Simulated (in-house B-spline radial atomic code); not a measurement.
# Sc¹³⁺: excited configurations in jj coupling

How much energy does it take to promote electrons of Sc¹³⁺ to other shells? Each configuration is solved by itself and compared with the reference.

Method: Dirac-Hartree-Fock, average of configuration, Fermi nucleus, basis-set limit. Code: in-house B-spline radial atomic code version 1.

## 1. The atom as given

| Item | Value |
| --- | --- |
| element | scandium (Z = 21) |
| charge | +13 |
| electrons | 8 |
| configuration | 1s2 2s2 2p-2 2p+2 |
| Hamiltonian | Dirac-Coulomb |
| nucleus | Fermi, rms radius 3.546 fm |

In configurations, a minus sign after the shell means j = l − 1/2 and a plus sign j = l + 1/2; the count of electrons follows.

The run's settings:

```ini
Z = 21
electrons = 8.0
configuration = 1s2 2s2 2p-2 2p+2
hamiltonian = dirac
method = hf
spin_polarised = False
nucleus = fermi
rms_radius = 3.5459
mass_number = 45
atomic_mass = 44.955907051
speed_of_light = 137.035999084
```

From the earlier run of the reference: total energy -664.022668 hartree. Levels, eight at most:

```tsv
orbital	occupation	energy (eV)	<r> (bohr)
1s1/2	2	-5018.48	0.07274
2s1/2	2	-916.41	0.3258
2p1/2	2	-843.57	0.2853
2p3/2	2	-840.88	0.2872
```

## 2. Run with 1s2 2s1 2p-2 2p+2 6g+1

The settings differ from step 1 so:

```diff
@@ -2,3 +2,3 @@
 electrons = 8.0
-configuration = 1s2 2s2 2p-2 2p+2
+configuration = 1s2 2s1 2p-2 2p+2 6g+1
 hamiltonian = dirac
```

Main fields of the result record, rounded:

```text
{
  "status": "converged",
  "iterations": 8,
  "energy [hartree]": {"total": -633.124551375, "kinetic": 639.875652673, "nuclear": -1360.06644198, "coulomb": 107.571508777, "exact_exchange": -20.5052708421},
  "breit [hartree]": {"gaunt": 0.1993853, "retardation": -0.01362534, "frequency_dependence": -0.0002148374},
  "qed [hartree]": {"self_energy": 0.1536398, "uehling": -0.01164626, "wichmann_kroll": 4.709667e-05},
  "recoil [hartree]": 0.006512115,
  "total_with_corrections [hartree]": -632.790453513,
  "orbitals [hartree, bohr; first row names the columns]": [
    ["name", "occ", "eps", "<r>"],
    ["1s1/2", 2.0, -187.44101, 0.072744],
    ["2s1/2", 1.0, -35.981575, 0.32071],
    ["2p1/2", 2.0, -33.170463, 0.27991],
    ["2p3/2", 2.0, -33.065496, 0.28175],
    ["6g9/2", 1.0, -2.7228036, 3.1417]
  ],
  "sum_r [bohr^k]": {"-1": 64.76513, "1": 4.731203, "2": 11.62301},
  "energy_minus_base [hartree]": 30.8981166,
  "energy_minus_base_with_corrections [hartree]": 30.8810731
}
```

It took 0.84 s on 1 thread, shared host.

energy_minus_base is the energy less that of the reference run.

## 3. Run with 1s2 2s2 2p-2 2p+1 6d+1

The settings differ from step 2 so:

```diff
@@ -2,3 +2,3 @@
 electrons = 8.0
-configuration = 1s2 2s1 2p-2 2p+2 6g+1
+configuration = 1s2 2s2 2p-2 2p+1 6d+1
 hamiltonian = dirac
```

Main fields:

```text
{
  "status": "converged",
  "iterations": 8,
  "energy [hartree]": {"total": -635.970043643, "kinetic": 643.219415893, "nuclear": -1364.34014893, "coulomb": 107.724272981, "exact_exchange": -22.5735835915},
  "breit [hartree]": {"gaunt": 0.19869, "retardation": -0.01172556, "frequency_dependence": -0.000103167},
  "qed [hartree]": {"self_energy": 0.161113, "uehling": -0.01220218, "wichmann_kroll": 4.933862e-05},
  "recoil [hartree]": 0.006835476,
  "total_with_corrections [hartree]": -635.627386839,
  "orbitals [hartree, bohr; first row names the columns]": [
    ["name", "occ", "eps", "<r>"],
    ["1s1/2", 2.0, -187.89444, 0.072635],
    ["2s1/2", 2.0, -35.84403, 0.32069],
    ["2p1/2", 2.0, -33.540403, 0.27878],
    ["2p3/2", 1.0, -33.488649, 0.28047],
    ["6d5/2", 1.0, -2.7729569, 3.5709]
  ],
  "sum_r [bohr^k]": {"-1": 64.96865, "1": 5.195538, "2": 14.93307},
  "energy_minus_base [hartree]": 28.0526243,
  "energy_minus_base_with_corrections [hartree]": 28.0441398
}
```

Wall time 0.77 s (1 thread, shared host).

## 4. 1s2 2s1 2p-1 2p+3 4s1

The settings differ from step 3 so:

```diff
@@ -2,3 +2,3 @@
 electrons = 8.0
-configuration = 1s2 2s2 2p-2 2p+1 6d+1
+configuration = 1s2 2s1 2p-1 2p+3 4s1
 hamiltonian = dirac
```

Main fields:

```text
{
  "status": "converged",
  "iterations": 12,
  "energy [hartree]": {"total": -637.258575958, "kinetic": 643.667872831, "nuclear": -1370.96907796, "coulomb": 109.56015193, "exact_exchange": -19.517522765},
  "breit [hartree]": {"gaunt": 0.1922083, "retardation": -0.01373869, "frequency_dependence": -0.000301141},
  "qed [hartree]": {"self_energy": 0.1547773, "uehling": -0.01169123, "wichmann_kroll": 4.727774e-05},
  "recoil [hartree]": 0.006567345,
  "total_with_corrections [hartree]": -636.930706782,
  "orbitals [hartree, bohr; first row names the columns]": [
    ["name", "occ", "eps", "<r>"],
    ["1s1/2", 2.0, -186.98177, 0.072745],
    ["2s1/2", 1.0, -35.276932, 0.32451],
    ["2p1/2", 1.0, -32.900721, 0.27973],
    ["2p3/2", 3.0, -32.588421, 0.28216],
    ["4s1/2", 1.0, -7.309487, 1.5007]
  ],
  "sum_r [bohr^k]": {"-1": 65.28431, "1": 3.096959, "2": 3.063444},
  "energy_minus_base [hartree]": 26.764092,
  "energy_minus_base_with_corrections [hartree]": 26.7408198
}
```

Run time: 0.84 s. Hardware: 1 thread, shared host.

Radial density 4πr²n(r) and radial functions P(r) = rR(r):

```tsv
r (bohr)	4πr²n	2s1/2	2p3/2	4s1/2
0.00496	1.587	0.2789	0.0075	0.0503
0.00715	2.982	0.3816	0.0152	0.0689
0.0103	5.377	0.5107	0.0305	0.0921
0.0149	9.205	0.6632	0.0607	0.1193
0.0215	14.44	0.8172	0.1178	0.1464
0.0310	20.09	0.9286	0.2218	0.1647
0.0447	23.71	0.9181	0.4009	0.1586
0.0645	22.58	0.6751	0.6844	0.1063
0.0931	17.61	0.1065	1.0776	-0.0088
0.134	14.77	-0.7401	1.5106	-0.1664
0.194	16.69	-1.5825	1.8131	-0.2702
0.280	15.73	-1.8907	1.7369	-0.1367
0.404	7.991	-1.4115	1.2163	0.3135
0.582	2.027	-0.5852	0.5480	0.7016
0.840	0.1613	-0.1181	0.1296	0.2845
1.21	0.5461	-0.0890	0.0122	-0.7332
1.75	0.8274	-0.0944	0.0002	-0.9047
2.52	0.08640	-0.0304	0.0000	-0.2924
3.64	0.0004858	-0.0023	0.0000	-0.0219
5.25	5.824e-08	0.0000	0.0000	-0.0002
```

On the record's full grid the radial density has clear maxima near r = 0.054, 0.23, 1.5 bohr.

X-ray form factor of the spherical density:

```tsv
sinθ/λ (1/Å)	f (electrons)
0	8.000
0.1	7.788
0.2	7.293
0.3	6.784
0.4	6.407
0.6	5.847
0.8	5.129
1	4.349
1.4	3.104
1.8	2.276
2.5	1.540
4	0.990
6	0.558
```

## 5. Run with 1s2 2s2 2p-1 2p+2 5f+1

The settings differ from step 4 so:

```diff
@@ -2,3 +2,3 @@
 electrons = 8.0
-configuration = 1s2 2s1 2p-1 2p+3 4s1
+configuration = 1s2 2s2 2p-1 2p+2 5f+1
 hamiltonian = dirac
```

Main fields:

```text
{
  "status": "converged",
  "iterations": 8,
  "energy [hartree]": {"total": -637.030958071, "kinetic": 643.878222696, "nuclear": -1367.06820986, "coulomb": 106.641924181, "exact_exchange": -20.4828950926},
  "breit [hartree]": {"gaunt": 0.1892239, "retardation": -0.01172273, "frequency_dependence": -0.0001917783},
  "qed [hartree]": {"self_energy": 0.1616087, "uehling": -0.01220142, "wichmann_kroll": 4.93352e-05},
  "recoil [hartree]": 0.006856045,
  "total_with_corrections [hartree]": -636.697336011,
  "orbitals [hartree, bohr; first row names the columns]": [
    ["name", "occ", "eps", "<r>"],
    ["1s1/2", 2.0, -187.75776, 0.072632],
    ["2s1/2", 2.0, -35.675455, 0.32061],
    ["2p1/2", 1.0, -33.534107, 0.27823],
    ["2p3/2", 2.0, -33.270868, 0.2805],
    ["5f7/2", 1.0, -3.9296634, 2.2411]
  ],
  "sum_r [bohr^k]": {"-1": 65.09855, "1": 3.866844, "2": 6.239652},
  "energy_minus_base [hartree]": 26.9917099,
  "energy_minus_base_with_corrections [hartree]": 26.9741906
}
```

It took 0.78 s on 1 thread, shared host.

## 6. 1s2 2s1 2p+4 5d+1

The settings differ from step 5 so:

```diff
@@ -2,3 +2,3 @@
 electrons = 8.0
-configuration = 1s2 2s2 2p-1 2p+2 5f+1
+configuration = 1s2 2s1 2p+4 5d+1
 hamiltonian = dirac
```

Main fields:

```text
{
  "status": "converged",
  "iterations": 7,
  "energy [hartree]": {"total": -633.923453008, "kinetic": 639.880824464, "nuclear": -1361.93234456, "coulomb": 110.693395958, "exact_exchange": -22.5653288671},
  "breit [hartree]": {"gaunt": 0.1875374, "retardation": -0.01368537, "frequency_dependence": -0.0003911613},
  "qed [hartree]": {"self_energy": 0.1546079, "uehling": -0.01164334, "wichmann_kroll": 4.708415e-05},
  "recoil [hartree]": 0.006522524,
  "total_with_corrections [hartree]": -633.600457946,
  "orbitals [hartree, bohr; first row names the columns]": [
    ["name", "occ", "eps", "<r>"],
    ["1s1/2", 2.0, -187.3341, 0.072736],
    ["2s1/2", 1.0, -35.83455, 0.32078],
    ["2p3/2", 4.0, -32.818943, 0.28207],
    ["5d5/2", 1.0, -4.016871, 2.3986]
  ],
  "sum_r [bohr^k]": {"-1": 64.85399, "1": 3.993188, "2": 7.053675},
  "energy_minus_base [hartree]": 30.0992149,
  "energy_minus_base_with_corrections [hartree]": 30.0710687
}
```

It took 0.48 s on 1 thread, shared host.

## 7. Configuration 1s2 2s2 2p+4

The settings differ from step 6 so:

```diff
@@ -2,3 +2,3 @@
 electrons = 8.0
-configuration = 1s2 2s1 2p+4 5d+1
+configuration = 1s2 2s2 2p+4
 hamiltonian = dirac
```

Main fields:

```text
{
  "status": "converged",
  "iterations": 8,
  "energy [hartree]": {"total": -663.546173828, "kinetic": 670.004194182, "nuclear": -1437.40784001, "coulomb": 130.456272712, "exact_exchange": -26.598800709},
  "breit [hartree]": {"gaunt": 0.199125, "retardation": -0.01416465, "frequency_dependence": -0.0003628552},
  "qed [hartree]": {"self_energy": 0.1616121, "uehling": -0.01214669, "wichmann_kroll": 4.911536e-05},
  "recoil [hartree]": 0.006934242,
  "total_with_corrections [hartree]": -663.205127598,
  "orbitals [hartree, bohr; first row names the columns]": [
    ["name", "occ", "eps", "<r>"],
    ["1s1/2", 2.0, -184.49938, 0.072733],
    ["2s1/2", 2.0, -33.696046, 0.32568],
    ["2p3/2", 4.0, -30.824462, 0.28736]
  ],
  "sum_r [bohr^k]": {"-1": 68.44806, "1": 1.946241, "2": 0.6655718},
  "energy_minus_base [hartree]": 0.476494129,
  "energy_minus_base_with_corrections [hartree]": 0.466399015
}
```

It took 0.17 s on 1 thread, shared host.

## 8. 1s2 2s2 2p-1 2p+3

The settings differ from step 7 so:

```diff
@@ -2,3 +2,3 @@
 electrons = 8.0
-configuration = 1s2 2s2 2p+4
+configuration = 1s2 2s2 2p-1 2p+3
 hamiltonian = dirac
```

Main fields:

```text
{
  "status": "converged",
  "iterations": 7,
  "energy [hartree]": {"total": -663.884802765, "kinetic": 670.724091366, "nuclear": -1438.46667692, "coulomb": 127.43754017, "exact_exchange": -23.5797573779},
  "breit [hartree]": {"gaunt": 0.2025317, "retardation": -0.01417675, "frequency_dependence": -0.0002786694},
  "qed [hartree]": {"self_energy": 0.1611393, "uehling": -0.01214752, "wichmann_kroll": 4.911907e-05},
  "recoil [hartree]": 0.006930943,
  "total_with_corrections [hartree]": -663.540754658,
  "orbitals [hartree, bohr; first row names the columns]": [
    ["name", "occ", "eps", "<r>"],
    ["1s1/2", 2.0, -184.4571, 0.072737],
    ["2s1/2", 2.0, -33.684478, 0.32573],
    ["2p1/2", 1.0, -31.16282, 0.28479],
    ["2p3/2", 3.0, -30.86035, 0.28729]
  ],
  "sum_r [bohr^k]": {"-1": 68.49848, "1": 1.94361, "2": 0.663803},
  "energy_minus_base [hartree]": 0.137865192,
  "energy_minus_base_with_corrections [hartree]": 0.130771956
}
```

Run time: 0.25 s. Hardware: 1 thread, shared host.

## 9. All configurations in order

| net move | configuration | energy above the reference (eV) | with Breit, QED, recoil (eV) | largest <r> (bohr) |
| --- | --- | --- | --- | --- |
| 2p1/2 → 2p3/2 | 1s2 2s2 2p-1 2p+3 | 3.752 | 3.558 | 0.326 |
| 2×2p1/2 → 2×2p3/2 | 1s2 2s2 2p+4 | 12.966 | 12.691 | 0.326 |
| 2p1/2, 2s → 2p3/2, 4s | 1s2 2s1 2p-1 2p+3 4s1 | 728.29 | 727.65 | 1.50 |
| 2p1/2 → 5f7/2 | 1s2 2s2 2p-1 2p+2 5f+1 | 734.48 | 734.01 | 2.24 |
| 2p3/2 → 6d5/2 | 1s2 2s2 2p-2 2p+1 6d+1 | 763.35 | 763.12 | 3.57 |
| 2×2p1/2, 2s → 2×2p3/2, 5d5/2 | 1s2 2s1 2p+4 5d+1 | 819.04 | 818.28 | 2.40 |
| 2s → 6g9/2 | 1s2 2s1 2p-2 2p+2 6g+1 | 840.78 | 840.32 | 3.14 |

**Reading.** The energies run from 3.752 eV (2p1/2 → 2p3/2) to 840.78 eV (2s → 6g9/2). Two partly filled shells share a symmetry and can mix in the average, which may lower the energy, for: 2p1/2, 2s → 2p3/2, 4s. These are averages over configurations, without correlation, not spectroscopic levels.
